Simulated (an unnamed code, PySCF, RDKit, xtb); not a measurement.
# C2H6Cl2NSc: which of the isomers drawn lies lowest?, part 2 of 2

A sample of isomers of C2H6Cl2NSc is drawn. Aim: find which of them has the lowest free energy at 298.15 K, then its properties. The sample is small against all isomers, and the most stable one of this formula need not be in it. One structure proposed beforehand is put among the starts (marked given), to see whether the search confirms or beats it.

xtb, the unnamed code and PySCF; isolated molecules.

## 11. c669 at CCSD(T)/def2-SVP

Input file input.yaml:

```yaml
crystal:
  periodic: [false, false, false]
  atoms:
    - symbol: C
      position_ang: [-0.649492, -0.844565, 1.146972]
    - symbol: C
      position_ang: [1.160998, -0.635458, -0.444419]
    - symbol: Cl
      position_ang: [0.207606, 2.504976, -2.418989]
    - symbol: Cl
      position_ang: [-2.885697, 2.147149, 0.308747]
    - symbol: N
      position_ang: [-0.079687, -0.092597, 0.054646]
    - symbol: Sc
      position_ang: [-0.903963, 1.492766, -0.671177]
    - symbol: H
      position_ang: [0.035315, -0.888156, 2.016480]
    - symbol: H
      position_ang: [-0.870661, -1.889727, 0.854335]
    - symbol: H
      position_ang: [-1.592222, -0.385537, 1.486272]
    - symbol: H
      position_ang: [1.548416, -0.023009, -1.274672]
    - symbol: H
      position_ang: [1.034699, -1.669816, -0.820004]
    - symbol: H
      position_ang: [1.940454, -0.667846, 0.341910]
basis:
  gaussian: {orbitals: def2-SVP}
correlation: {method: ccsd_t, frozen_orbitals: {Cl: 5, Sc: 5, "N": 1, C: 1, H: 0}}
```

Command:

```console
dft run input.yaml --threads 2 --pin off --max-ram 6090MiB --events-out events.jsonl --progress --plain --runs-dir runs
```

Output, cut to the lines that bear on the results:

```text
Warning: RAYON_NUM_THREADS=2 ignored (pool sized by the plan → 2); use --threads N
Functional definition: HF
  name "HF"
[...]
1414 factors; integrals over basis functions are off by at most 1.2e-3 eV
[...]
mean field -49311.64774530 eV, -1812.1696300045 hartree, gradient 3.3e-6 eV, S^2 0.000000; 0 other end points of the search recorded, 0 dependent functions left out
18 core orbitals not correlated: weight in the atoms' cores, before any rotation towards them, 1.000 or more for the frozen orbitals, at most 0.000 for the correlated occupied ones
reference -49311.64774530 eV, -1812.1696300045 hartree; 22, 22 occupied and 99, 99 virtual orbitals, 1414 factors
second order -25.51723625 eV of doubles, -0.00000000 eV of singles
cycle   1  -26.59210903 eV  change    -1.1e0 eV  update   1.3e-1
[...]
cycle  10  -27.35563657 eV  change    1.6e-5 eV  update   3.0e-5
perturbative correction -0.80880315 eV, -0.0297229676 hartree
Total energy: -49339.81218502 eV, -1813.2046540737 hartree
```

Wall time 49 s (2 threads of Arm Neoverse V2, shared host); peak memory 1 GiB.

## 12. The ranking

Energies in kcal/mol from c531; G adds the thermal terms to the CCSD(T)/def2-SVP + MP2/def2-TZVPP - MP2/def2-SVP energy. The columns left of the relaxed level are at the tight-binding geometries.

```csv
label,SMILES,spin,HF/STO-3G,r2SCAN-D4/def2-SVP,PBE0-D4/def2-SVP,HF/def2-SVP,MP2/def2-SVP,CCSD(T)/def2-SVP + MP2/def2-TZVPP - MP2/def2-SVP,G,share at equilibrium,T1
c531,[CH3][CH2][NH][Sc]([Cl])[Cl] ‡,singlet,0.0,0.0,0.0,0.0,0.0,0.0,0.0,100.0 %,0.013
c669,[CH3][N]([CH3])[Sc]([Cl])[Cl] ‡,singlet,2.1,4.2,5.2,6.1,5.5,7.0,6.5,< 0.1 %,0.013
c271,C[N](C)[Sc]([Cl])[Cl],triplet,56.1,56.9,57.6,29.7,71.1,65.0,62.7,< 0.1 %,0.021
```

‡ marks the bonded skeleton alone, with all bonds drawn single: no Lewis structure was assigned that passes a check against the bond lengths.

Lowest found: c531, `[CH3][CH2][NH][Sc]([Cl])[Cl]` ‡, a singlet. Bond lengths: C1–C2 1.517 Å, C2–N5 1.448 Å, Cl3–Sc6 2.298 Å, Cl4–Sc6 2.302 Å, N5–Sc6 1.927 Å, C1–H7 1.102 Å, C1–H8 1.100 Å, C1–H9 1.102 Å, N5–H10 1.024 Å, C2–H11 1.108 Å, C2–H12 1.108 Å. Some angles: C1–C2–N5 112.4°, C2–N5–Sc6 138.4°, Cl3–Sc6–Cl4 127.3°, Cl3–Sc6–N5 112.4°, Cl4–Sc6–N5 120.3°, C1–C2–H11 109.0°, C1–C2–H12 109.0°, N5–C2–H11 110.3°, N5–C2–H12 110.3°, C2–C1–H7 111.4°.

```xyz
12

C    -0.2971   -1.1318    0.9890
C     0.8222   -0.9829   -0.0237
Cl    0.2365    3.2757   -2.5022
Cl   -2.3051    1.9248    0.4482
N     0.7163    0.2423   -0.7883
Sc   -0.4542    1.7683   -0.9108
H    -0.2988   -0.3009    1.7123
H    -0.1897   -2.0702    1.5528
H    -1.2842   -1.1418    0.5002
H     1.4886    0.3145   -1.4565
H     0.8153   -1.8598   -0.7003
H     1.7945   -1.0226    0.5052
```

‡ marks the bonded skeleton alone, with all bonds drawn single: no Lewis structure was assigned that passes a check against the bond lengths.

## 13. Density, orbitals and dipole (PBE0/def2-SVPD)

Input file input.yaml:

```yaml
crystal:
  periodic: [false, false, false]
  atoms:
    - symbol: C
      position_ang: [-0.297109, -1.131840, 0.989044]
    - symbol: C
      position_ang: [0.822179, -0.982919, -0.023710]
    - symbol: Cl
      position_ang: [0.236456, 3.275744, -2.502181]
    - symbol: Cl
      position_ang: [-2.305122, 1.924803, 0.448232]
    - symbol: "N"
      position_ang: [0.716310, 0.242339, -0.788291]
    - symbol: Sc
      position_ang: [-0.454246, 1.768311, -0.910769]
    - symbol: H
      position_ang: [-0.298836, -0.300908, 1.712313]
    - symbol: H
      position_ang: [-0.189656, -2.070193, 1.552815]
    - symbol: H
      position_ang: [-1.284243, -1.141758, 0.500242]
    - symbol: H
      position_ang: [1.488586, 0.314527, -1.456494]
    - symbol: H
      position_ang: [0.815319, -1.859841, -0.700338]
    - symbol: H
      position_ang: [1.794521, -1.022564, 0.505181]
basis:
  gaussian:
    orbitals: def2-SVPD
hamiltonian:
  xc: {name: PBE0}
output:
  forces: true
  orbitals: {seedname: orbitals}
```

Command:

```console
dft run input.yaml --threads 2 --pin off --max-ram 6090MiB --events-out events.jsonl --progress --plain --runs-dir runs
```

Output, cut to the lines that bear on the results:

```text
Warning: RAYON_NUM_THREADS=2 ignored (pool sized by the plan → 2); use --threads N
[... 2 set-up lines as earlier in the session ...]
[...]
1933 factors; integrals over basis functions are off by at most 9.9e-4 eV
[...]
mean field -49382.77858492 eV, -1814.7836401462 hartree, gradient 5.2e-5 eV, S^2 0.000000; 0 other end points of the search recorded, 0 dependent functions left out
[...]
reference -49382.77863257 eV, -1814.7836418972 hartree; 40, 40 occupied and 156, 156 virtual orbitals, 1933 factors
Total energy: -49382.77863257 eV, -1814.7836418972 hartree
Atom 0 at    -0.297109    -1.131840     0.989044 Å, force    -0.072737     0.023580     0.043269 eV/Å
Atom 1 at     0.822179    -0.982919    -0.023710 Å, force     0.073220    -0.165912     0.055951 eV/Å
Atom 2 at     0.236456     3.275744    -2.502181 Å, force     0.066988     0.167517    -0.169515 eV/Å
Atom 3 at    -2.305122     1.924803     0.448232 Å, force    -0.190726     0.044431     0.120957 eV/Å
Atom 4 at     0.716310     0.242339    -0.788291 Å, force     0.145668    -0.084789    -0.057736 eV/Å
Atom 5 at    -0.454246     1.768311    -0.910769 Å, force     0.034848    -0.073090     0.023529 eV/Å
Atom 6 at    -0.298836    -0.300908     1.712313 Å, force     0.021971    -0.049213    -0.025952 eV/Å
Atom 7 at    -0.189656    -2.070193     1.552815 Å, force     0.005258     0.045204    -0.036128 eV/Å
Atom 8 at    -1.284243    -1.141758     0.500242 Å, force     0.054108    -0.022467     0.013218 eV/Å
Atom 9 at     1.488586     0.314527    -1.456494 Å, force    -0.071867     0.015810     0.046385 eV/Å
Atom 10 at     0.815319    -1.859841    -0.700338 Å, force    -0.007822     0.071268     0.024401 eV/Å
Atom 11 at     1.794521    -1.022564     0.505181 Å, force    -0.058907     0.027662    -0.038380 eV/Å
Dipole moment:     0.395915    -0.586159     0.092576 e Å
```

Run time: 12 s. Hardware: 2 threads of Arm Neoverse V2, shared host; peak memory 0.69 GiB.

## 14. Electronic excitations (TD-CAM-B3LYP/def2-SVPD)

An in-house driver calls PySCF's response routines at TD-CAM-B3LYP/def2-SVPD; it has no typed input.

Output:

```text
coarse grid: 50384 points
cycle   1  E = -1815.1945266664  dE =  4.347e-01  |g| = 8.416e-01  |ddm| = 5.168e+00
cycle   2  E = -1815.2405809949  dE = -4.605e-02  |g| = 7.416e-01  |ddm| = 3.703e+00
cycle   3  E = -1815.4110389427  dE = -1.705e-01  |g| = 1.334e-01  |ddm| = 1.904e+00
cycle   4  E = -1815.4145233976  dE = -3.484e-03  |g| = 7.351e-02  |ddm| = 2.156e-01
cycle   5  E = -1815.4156634483  dE = -1.140e-03  |g| = 2.476e-02  |ddm| = 8.709e-02
cycle   6  E = -1815.4158296562  dE = -1.662e-04  |g| = 4.936e-03  |ddm| = 3.013e-02
cycle   7  E = -1815.4158431761  dE = -1.352e-05  |g| = 1.723e-03  |ddm| = 1.037e-02
cycle   8  E = -1815.4158461488  dE = -2.973e-06  |g| = 4.794e-04  |ddm| = 5.585e-03
final grid: 102176 points
cycle   9  E = -1815.4158263881  dE = -2.200e-07  |g| = 3.727e-04  |ddm| = 4.860e-03
cycle  10  E = -1815.4158264037  dE = -1.564e-08  |g| = 4.305e-04  |ddm| = 1.086e-03
cycle  11  E = -1815.4158264453  dE = -4.159e-08  |g| = 7.710e-05  |ddm| = 4.435e-04
cycle  12  E = -1815.4158264483  dE = -2.967e-09  |g| = 5.457e-05  |ddm| = 1.540e-04
cycle  13  E = -1815.4158264499  dE = -1.636e-09  |g| = 1.436e-05  |ddm| = 1.413e-04
cycle  14  E = -1815.4158264500  dE = -9.186e-11  |g| = 3.742e-06  |ddm| = 3.497e-05
converged SCF energy = -1815.4158264500

Static polarisability (au): isotropic 94.711, principal 70.549 100.135 113.448

Singlet excitations
state   eV       nm        f      main configurations
  1   3.6155    342.9   0.00977   H->L 0.95
  2   4.3460    285.3   0.00120   H->L+1 0.98
  3   4.7961    258.5   0.00000   H->L+3 0.94
  4   5.3113    233.4   0.00767   H-1->L 0.91
  5   5.4029    229.5   0.04146   H-2->L 0.42, H->L+2 0.41
  6   5.5338    224.0   0.02860   H-3->L 0.56, H->L+4 0.17, H-2->L 0.09
  7   5.5354    224.0   0.09176   H-2->L 0.43, H->L+2 0.34, H-3->L 0.12
  8   5.5606    223.0   0.00057   H-4->L 0.83, H->L+4 0.11

Triplet excitations (Tamm-Dancoff, eV): 3.4190 4.0379 4.2130
```

The roots found:

```csv
excited state,energy (eV),strength
1,3.615,0.0098
2,4.346,0.0012
3,4.796,0.0000
4,5.311,0.0077
5,5.403,0.0415
6,5.534,0.0286
7,5.535,0.0918
8,5.561,0.0006
```

## 15. NMR shieldings (GIAO PBE0/pcSseg-1)

An in-house driver calls PySCF's response routines at GIAO PBE0/pcSseg-1; it has no typed input.

Output:

```text
coarse grid: 50384 points
cycle   1  E = -1814.4167859451  dE =  8.319e-01  |g| = 1.787e+00  |ddm| = 3.663e+00
cycle   2  E = -1814.2488715994  dE =  1.679e-01  |g| = 1.905e+00  |ddm| = 3.193e+00
cycle   3  E = -1815.0798464387  dE = -8.310e-01  |g| = 2.549e-01  |ddm| = 2.079e+00
cycle   4  E = -1815.0866587832  dE = -6.812e-03  |g| = 1.884e-01  |ddm| = 3.560e-01
cycle   5  E = -1815.0931930237  dE = -6.534e-03  |g| = 6.688e-02  |ddm| = 1.556e-01
cycle   6  E = -1815.0941656313  dE = -9.726e-04  |g| = 1.650e-02  |ddm| = 5.900e-02
cycle   7  E = -1815.0942298069  dE = -6.418e-05  |g| = 2.807e-03  |ddm| = 1.507e-02
cycle   8  E = -1815.0942314917  dE = -1.685e-06  |g| = 1.033e-03  |ddm| = 2.390e-03
final grid: 102176 points
cycle   9  E = -1815.0942502379  dE =  5.788e-07  |g| = 2.043e-03  |ddm| = 3.038e-03
cycle  10  E = -1815.0942459028  dE =  4.335e-06  |g| = 4.693e-03  |ddm| = 5.097e-03
cycle  11  E = -1815.0942513009  dE = -5.398e-06  |g| = 1.817e-04  |ddm| = 3.446e-03
cycle  12  E = -1815.0942513092  dE = -8.236e-09  |g| = 4.965e-05  |ddm| = 1.875e-04
cycle  13  E = -1815.0942513097  dE = -5.475e-10  |g| = 1.422e-05  |ddm| = 4.574e-05
converged SCF energy = -1815.0942513097

GIAO shielding tensors (ppm)
atom      isotropic    diamagn.    paramagn.     s11        s22        s33       span
  0 C      162.495     248.782     -86.286    149.753    160.560    177.172     27.419
  1 C      135.042     241.830    -106.788    113.376    128.750    163.001     49.625
  2 Cl     507.128    1149.911    -642.783    110.610    330.988   1079.786    969.176
  3 Cl     480.187    1150.017    -669.830    133.384    238.643   1068.533    935.148
  4 N       -0.621     324.993    -325.614   -327.566    114.025    211.677    539.244
  5 Sc     253.413    1511.158   -1257.744   -230.048    402.796    587.492    817.539
  6 H       29.296      30.211      -0.915     25.470     28.042     34.376      8.906
  7 H       29.617      28.220       1.397     26.142     27.299     35.410      9.268
  8 H       29.263      30.165      -0.902     25.427     27.994     34.368      8.942
  9 H       23.412      31.234      -7.823     14.808     25.234     30.193     15.385
 10 H       28.534      28.249       0.285     23.648     27.975     33.981     10.333
 11 H       28.548      28.314       0.234     23.649     27.994     34.001     10.352
```

Isotropic shieldings (absolute, not shifts):

```csv
atoms,shielding (ppm)
C1,162.5
C2,135.0
Cl3,507.1
Cl4,480.2
N5,-0.6
Sc6,253.4
H7,29.30
H8,29.62
H9,29.26
H10,23.41
H11,28.53
H12,28.55
```

## 16. The cation at the same geometry (PBE0/def2-SVPD)

Input file input.yaml:

```yaml
basis:
  gaussian:
    orbitals: def2-SVPD
crystal:
  periodic: [false, false, false]
  atoms:
    - {symbol: C, position_ang: [-0.297109, -1.131840, 0.989044]}
    - {symbol: C, position_ang: [0.822179, -0.982919, -0.023710]}
    - {symbol: Cl, position_ang: [0.236456, 3.275744, -2.502181]}
    - {symbol: Cl, position_ang: [-2.305122, 1.924803, 0.448232]}
    - {symbol: "N", position_ang: [0.716310, 0.242339, -0.788291]}
    - {symbol: Sc, position_ang: [-0.454246, 1.768311, -0.910769]}
    - {symbol: H, position_ang: [-0.298836, -0.300908, 1.712313]}
    - {symbol: H, position_ang: [-0.189656, -2.070193, 1.552815]}
    - {symbol: H, position_ang: [-1.284243, -1.141758, 0.500242]}
    - {symbol: H, position_ang: [1.488586, 0.314527, -1.456494]}
    - {symbol: H, position_ang: [0.815319, -1.859841, -0.700338]}
    - {symbol: H, position_ang: [1.794521, -1.022564, 0.505181]}
total_charge: 1
magnetization:
  spin_polarized: true
  initial_magnetization: 1
hamiltonian:
  xc: {name: PBE0}
```

Command:

```console
dft run input.yaml --threads 2 --pin off --max-ram 6090MiB --events-out events.jsonl --progress --plain --runs-dir runs
```

Output:

```text
Warning: RAYON_NUM_THREADS=2 ignored (pool sized by the plan → 2); use --threads N
[... 2 set-up lines as earlier in the session ...]
  parameter a = 0.25
  parameter kappa = 0.804
  parameter beta = 0.06672455060314922
  exchange = (1 - a)*pbe_x(kappa = kappa, mu = beta*pi^2/3) + a*exact_x
  correlation = pbe_c(beta = beta)
1964 factors; their error is unknown
mean field evaluation 1: about -49353.8135 eV, gradient 6.0e1 eV
mean field evaluation 2: about -48864.5316 eV, gradient 2.9e2 eV
mean field evaluation 4: about -49364.9777 eV, gradient 3.5e1 eV
mean field evaluation 8: about -49373.2687 eV, gradient 1.3e0 eV
mean field evaluation 16: about -49373.5118 eV, gradient 3.7e-3 eV
mean field -49373.51178433 eV, -1814.4430915058 hartree, gradient 5.5e-6 eV, S^2 0.755278; 0 other end points of the search recorded, 0 dependent functions left out
reference -49373.51183291 eV, -1814.4430932912 hartree; 40, 39 occupied and 156, 157 virtual orbitals, 1964 factors
Total energy: -49373.51183291 eV, -1814.4430932912 hartree
```

It took 18 s on 2 threads of Arm Neoverse V2, shared host; peak memory 1 GiB.

Difference from the parent: 9.27 eV.

## 17. The anion at the same geometry (PBE0/def2-SVPD)

Edit input.yaml of step 16 so:

```diff
@@ -1,4 +1,3 @@
 basis:
-  gaussian:
-    orbitals: def2-SVPD
+  gaussian: {orbitals: def2-SVPD}
 crystal:
@@ -18,7 +17,5 @@
     - {symbol: H, position_ang: [1.794521, -1.022564, 0.505181]}
-total_charge: 1
-magnetization:
-  spin_polarized: true
-  initial_magnetization: 1
-hamiltonian:
-  xc: {name: PBE0}
+total_charge: -1
+magnetization: {spin_polarized: true, initial_magnetization: 1}
+scf: {lower_state_search: off}
+hamiltonian: {xc: pbe0}
```

Command:

```console
dft run input.yaml --threads 2 --pin off --max-ram 6090MiB --events-out events.jsonl --progress --plain --runs-dir runs
```

Output, cut to the lines that bear on the results:

```text
Warning: RAYON_NUM_THREADS=2 ignored (pool sized by the plan → 2); use --threads N
[... 2 set-up lines as earlier in the session ...]
[...]
1964 factors; their error is unknown
[...]
mean field -49383.69527592 eV, -1814.8173279192 hartree, gradient 5.3e-6 eV, S^2 0.752349; 0 other end points of the search recorded, 0 dependent functions left out
reference -49383.69533496 eV, -1814.8173300887 hartree; 41, 40 occupied and 155, 156 virtual orbitals, 1964 factors
Total energy: -49383.69533496 eV, -1814.8173300887 hartree
Checks for a lower state left out: stability, starts, cluster_reference, orbital_swaps, neighbouring_geometries, increment
```

It took 13 s on 2 threads of Arm Neoverse V2, shared host; peak memory 0.86 GiB.

Parent less the species with the added electron: 0.92 eV.

## 18. The triplet at the same geometry (PBE0/def2-SVPD)

Edit input.yaml of step 17 so:

```diff
@@ -1,3 +1 @@
-basis:
-  gaussian: {orbitals: def2-SVPD}
 crystal:
@@ -17,5 +15,5 @@
     - {symbol: H, position_ang: [1.794521, -1.022564, 0.505181]}
-total_charge: -1
-magnetization: {spin_polarized: true, initial_magnetization: 1}
-scf: {lower_state_search: off}
-hamiltonian: {xc: pbe0}
+basis:
+  gaussian: {orbitals: def2-SVPD}
+hamiltonian: {xc: {name: PBE0}}
+magnetization: {spin_polarized: true, initial_magnetization: 2}
```

Command:

```console
dft run input.yaml --threads 2 --pin off --max-ram 6090MiB --events-out events.jsonl --progress --plain --runs-dir runs
```

Output, cut to the lines that bear on the results:

```text
Warning: RAYON_NUM_THREADS=2 ignored (pool sized by the plan → 2); use --threads N
[... 7 set-up lines as earlier in the session ...]
1964 factors; their error is unknown
mean field evaluation 1: about -49367.7828 eV, gradient 4.5e1 eV
mean field evaluation 2: about -49331.3118 eV, gradient 9.4e1 eV
mean field evaluation 4: about -49378.5593 eV, gradient 1.1e1 eV
mean field evaluation 8: about -49379.2237 eV, gradient 1.4e-1 eV
mean field evaluation 16: about -49379.4560 eV, gradient 2.0e-3 eV
mean field evaluation 32: about -49379.3737 eV, gradient 1.2e0 eV
mean field -49379.45597980 eV, -1814.6615366602 hartree, gradient 3.6e-5 eV, S^2 2.005642; 6 other end points of the search recorded, 0 dependent functions left out
reference -49379.45603874 eV, -1814.6615388263 hartree; 41, 39 occupied and 155, 157 virtual orbitals, 1964 factors
Total energy: -49379.45603874 eV, -1814.6615388263 hartree
```

It took 31 s on 2 threads of Arm Neoverse V2, shared host; peak memory 1 GiB.

It lies 3.32 eV above the singlet.

## 19. Results

What follows sums up all 2 parts.

| quantity | value |
| --- | --- |
| lowest structure found | [CH3][CH2][NH][Sc]([Cl])[Cl] ‡, singlet |
| next finalist | [CH3][N]([CH3])[Sc]([Cl])[Cl] ‡, singlet, 6.5 kcal/mol higher in G |
| share at equilibrium, among the finalists | 100.0 % |
| funnel | 8 starts, 4 minima at GFN2-xTB, 6 screening runs, 3 relaxed, 3 ranked |
| dipole moment (PBE0/def2-SVPD) | 3.43 D |
| HOMO energy (PBE0/def2-SVPD) | -7.45 eV |
| LUMO energy (PBE0/def2-SVPD) | -2.36 eV |
| HOMO–LUMO gap (PBE0/def2-SVPD) | 5.10 eV |
| lowest excitation (TD-CAM-B3LYP/def2-SVPD) | 3.62 eV (f = 0.010) |
| strongest of the states computed, same level | 5.54 eV (f = 0.092) |
| lowest triplet excitation, same level, Tamm-Dancoff | 3.42 eV |
| vertical ionisation energy | 9.27 eV |
| vertical electron affinity | 0.92 eV |
| vertical triplet less singlet | +3.32 eV |

In words: The lowest structure found is `[CH3][CH2][NH][Sc]([Cl])[Cl]` ‡. Among the finalists first place is clear (6.5 kcal/mol); structures outside the list aren't covered. HF/STO-3G, r2SCAN-D4/def2-SVP, PBE0-D4/def2-SVP, HF/def2-SVP and MP2/def2-SVP already put its bonding pattern lowest among the structures in one piece. The search beats the structure proposed beforehand. Lowest found is not proven lowest: the search is finite, and each finalist counts with one conformer. Only 1 drawn pattern was tried, so whole families of isomers are missing, and the result ranks this sample alone.

‡ marks the bonded skeleton alone, with all bonds drawn single: no Lewis structure was assigned that passes a check against the bond lengths.
